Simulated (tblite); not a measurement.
**C4H9S (SMILES CS[C](C)C) at IPEA1-xTB**

What is the electronic atomisation energy of C4H9S at IPEA1-xTB? 

Program for the calculation: tblite 0.8.0.

10 further runs of the same task are left out: 10 set aside as unsound or not needed.

**1. The system as given**

The species is C4H9S (14 atoms), meant as a doublet with charge 0. SMILES: `CS[C](C)C`. The coordinates come from a GFN2-xTB relaxation. This is one conformer, not always the lowest.

Bond lengths: C1–S2 1.832 Å, S2–C3 1.724 Å, C3–C4 1.488 Å, C3–C5 1.488 Å, C1–H6 1.085 Å, C1–H7 1.086 Å, C1–H8 1.085 Å, C4–H9 1.086 Å, C4–H10 1.095 Å, C4–H11 1.093 Å, C5–H12 1.096 Å, C5–H13 1.092 Å, C5–H14 1.087 Å. Some angles: C1–S2–C3 102.8°, S2–C3–C4 121.7°, S2–C3–C5 116.8°, C4–C3–C5 118.4°, S2–C1–H6 106.2°, S2–C1–H7 110.3°, S2–C1–H8 109.0°, C3–C4–H9 112.0°, C3–C4–H10 110.8°, C3–C4–H11 110.3°.

**2. Energy and gradient at IPEA1-xTB**

Contents of calc.py:

```python
import json
import numpy as np
from tblite.interface import Calculator
from tblite.interface import symbols_to_numbers

geometry = """
C     -1.118480     1.639030     1.157210
S     -0.136870     0.139640     1.538320
C      0.393210    -0.375070    -0.019250
C     -0.543970    -0.473000    -1.171300
C      1.663610    -1.147160    -0.074210
H     -1.182860     2.201700     2.082890
H     -2.115540     1.363390     0.826640
H     -0.601770     2.215290     0.396890
H     -1.485050     0.032820    -0.975090
H     -0.760870    -1.520070    -1.408890
H     -0.095080    -0.029960    -2.064010
H      1.483680    -2.226820    -0.120510
H      2.226220    -0.877480    -0.970400
H      2.273760    -0.942320     0.801710
"""
lines = [l.split() for l in geometry.strip().splitlines()]
symbols = [l[0] for l in lines]
numbers = np.array(symbols_to_numbers(symbols))
positions = np.array([l[1:4] for l in lines], float) / 0.52917721

xtb = Calculator("IPEA1-xTB", numbers, positions, charge=0, uhf=1)
xtb.set("verbosity", 0)
xtb.set("accuracy", 0.1)
xtb.add("spin-polarization", 1.0)
sp = xtb.singlepoint()

print(f"total energy: {sp.get('energy') * 2625.4996:.8f} kJ/mol")
eps = np.atleast_2d(sp.get("orbital-energies")) * 27.211386
occ = np.atleast_2d(sp.get("orbital-occupations"))
filled = occ.sum(axis=0) if eps.shape[0] == 1 else occ[0]
homo = np.nonzero(filled > 0.5)[0].max()
print(f"HOMO {eps[0, homo]:.4f} eV")
if homo + 1 < eps.shape[1]:
    print(f"LUMO {eps[0, homo + 1]:.4f} eV, gap {eps[0, homo + 1] - eps[0, homo]:.4f} eV")
mu = sp.get("dipole") * 2.541746
print(f"dipole: {np.linalg.norm(mu):.4f} D, components " + " ".join(f"{c:.4f}" for c in mu))
q = sp.get("charges")
g = sp.get("gradient")
print("atom     charge      dE/dx        dE/dy        dE/dz   (Eh/bohr)")
for i, s in enumerate(symbols):
    print(f"{s:<2}{i + 1:<3} {q[i]:9.4f} {g[i, 0]:12.7f} {g[i, 1]:12.7f} {g[i, 2]:12.7f}")
print(f"gradient norm {np.linalg.norm(g):.6f} Eh/bohr")
out = {k: np.asarray(sp.get(k)).tolist() for k in ("energy", "gradient", "charges", "dipole", "orbital-energies", "orbital-occupations")}
out.update(symbols=symbols, positions=(positions * 0.529177210903).tolist())
json.dump(out, open("results.json", "w"))
```

On the command line:

```
python calc.py
```

Output:

```text
total energy: -48386.26842660 kJ/mol
HOMO -8.4406 eV
LUMO -5.7876 eV, gap 2.6531 eV
dipole: 1.6684 D, components -0.5052 0.4170 -1.5344
atom     charge      dE/dx        dE/dy        dE/dz   (Eh/bohr)
C 1     -0.0369   -0.0009203    0.0043451   -0.0023611
S 2     -0.1239    0.0023904   -0.0049723    0.0059690
C 3     -0.0082    0.0003971    0.0014365    0.0009135
C 4     -0.0561   -0.0045369   -0.0015213   -0.0034469
C 5     -0.0581    0.0055934   -0.0035233   -0.0017763
H 6      0.0394   -0.0012333    0.0005012   -0.0015943
H 7      0.0302   -0.0003108    0.0016288    0.0010108
H 8      0.0353   -0.0009496   -0.0000029    0.0010030
H 9      0.0286    0.0033007   -0.0019224   -0.0005763
H 10     0.0348    0.0009980    0.0022143    0.0004821
H 11     0.0243    0.0005845   -0.0003570    0.0017124
H 12     0.0343    0.0005750    0.0020028    0.0000725
H 13     0.0260   -0.0021131    0.0002006    0.0011363
H 14     0.0305   -0.0037753   -0.0000302   -0.0025448
gradient norm 0.015536 Eh/bohr
```

Run time: 0.5 s. Hardware: 1 thread of Intel Xeon at 2.50GHz (Skylake/Cascade Lake), shared host.

**3. The C atom: the energy at IPEA1-xTB**

Contents of job.py:

```python
import json
import numpy as np
from ase import Atom, Atoms
from tblite.ase import TBLite
from ase.units import Hartree
from ase.units import Debye

atoms = Atoms([
    Atom("C", (0.000000, 0.000000, 0.000000)),
])
start = atoms.get_positions()

atoms.calc = TBLite(
    method="IPEA1-xTB",
    charge=0,
    multiplicity=3,
    accuracy=0.1,
    spin_polarization=1.0,
    verbosity=0,
)
print(f"Energy: {atoms.get_potential_energy() / Hartree:.6f} Eh")
print(f"Dipole: {np.linalg.norm(atoms.get_dipole_moment()) / Debye:.4f} D")
for a, q in zip(atoms, atoms.get_charges()):
    print(f"{a.symbol}{a.index + 1} {q:+.4f}")
json.dump(dict(energy=atoms.get_potential_energy(), forces=atoms.get_forces().tolist(), dipole=atoms.get_dipole_moment().tolist(), charges=atoms.get_charges().tolist(),
               symbols=atoms.get_chemical_symbols(), start=start.tolist(), final=atoms.positions.tolist()), open("results.json", "w"))
```

Run the same way, it converges to -1.93940 Eh (log not shown).

**4. The H atom: the energy at IPEA1-xTB**

Contents of start.xyz:

```xyz
1

H      0.000000     0.000000     0.000000
```

Contents of calc.py:

```python
# IPEA1-xTB single point with ASE
import json
import numpy as np
from ase.io import read
from tblite.ase import TBLite
from ase.units import kcal, mol as mol_
from ase.units import Debye

atoms = read("start.xyz")
start = atoms.get_positions()

atoms.calc = TBLite(
    method="IPEA1-xTB",
    multiplicity=2,
    accuracy=0.1,
    spin_polarization=1.0,
    verbosity=0,
)
print(f"Potential energy: {atoms.get_potential_energy() / (kcal / mol_):.6f} kcal/mol")
print(f"Dipole: {np.linalg.norm(atoms.get_dipole_moment()) / Debye:.4f} D")
for a, q in zip(atoms, atoms.get_charges()):
    print(f"{a.symbol}{a.index + 1} {q:+.4f}")
json.dump(dict(energy=atoms.get_potential_energy(), forces=atoms.get_forces().tolist(), dipole=atoms.get_dipole_moment().tolist(), charges=atoms.get_charges().tolist(),
               symbols=atoms.get_chemical_symbols(), start=start.tolist(), final=atoms.positions.tolist()), open("results.json", "w"))
```

Run the same way, it converges to -0.42249 Eh (log not shown).

**5. The S atom: a single-point energy at IPEA1-xTB**

Contents of xtb_job.py:

```python
"""IPEA1-xTB single point with ASE"""
import json
import numpy as np
from ase import Atom, Atoms
from tblite.ase import TBLite
from ase.units import kJ, mol as mol_
from ase.units import Debye

mol = Atoms([
    Atom("S", (0.000000, 0.000000, 0.000000)),
])
start = mol.get_positions()

mol.calc = TBLite(
    method="IPEA1-xTB",
    multiplicity=3,
    accuracy=0.1,
    spin_polarization=1.0,
    verbosity=0,
)
print(f"Potential energy: {mol.get_potential_energy() / (kJ / mol_):.6f} kJ/mol")
print(f"Dipole: {np.linalg.norm(mol.get_dipole_moment()) / Debye:.4f} D")
for a, q in zip(mol, mol.get_charges()):
    print(f"{a.symbol}{a.index + 1} {q:+.4f}")
json.dump(dict(energy=mol.get_potential_energy(), forces=mol.get_forces().tolist(), dipole=mol.get_dipole_moment().tolist(), charges=mol.get_charges().tolist(),
               symbols=mol.get_chemical_symbols(), start=start.tolist(), final=mol.positions.tolist()), open("results.json", "w"))
```

Run the same way, it converges to -3.61676 Eh (log not shown).

**6. Outcome**

Level: IPEA1-xTB.

```
                                       quantity         value
                         molecule: total energy  -18.42936 Eh
                        molecule: dipole moment        1.67 D
molecule: HOMO energy (as the program lists it)      -8.44 eV
molecule: LUMO energy (as the program lists it)      -5.79 eV
             molecule: largest force on an atom    0.418 eV/Å
                           C atom: total energy   -1.93940 Eh
                          C atom: dipole moment        0.00 D
               C atom: largest force on an atom    0.000 eV/Å
                           H atom: total energy   -0.42249 Eh
                          H atom: dipole moment        0.00 D
               H atom: largest force on an atom    0.000 eV/Å
                           S atom: total energy   -3.61676 Eh
                          S atom: dipole moment        0.00 D
               S atom: largest force on an atom    0.000 eV/Å
                  electronic atomisation energy     88.508 eV
```

In words: Taking the molecule apart into free atoms costs 88.51 eV (2041 kcal/mol), before zero-point energy and without spin-orbit coupling. The largest force (molecule) is 0.42 eV/Å: the shape isn't a stationary point for this species at this level. Tight-binding and semi-empirical models aren't fitted to free atoms, so this value can be far from the true one. Mulliken charges (molecule) run from -0.12 on S2 to +0.04 on H6.
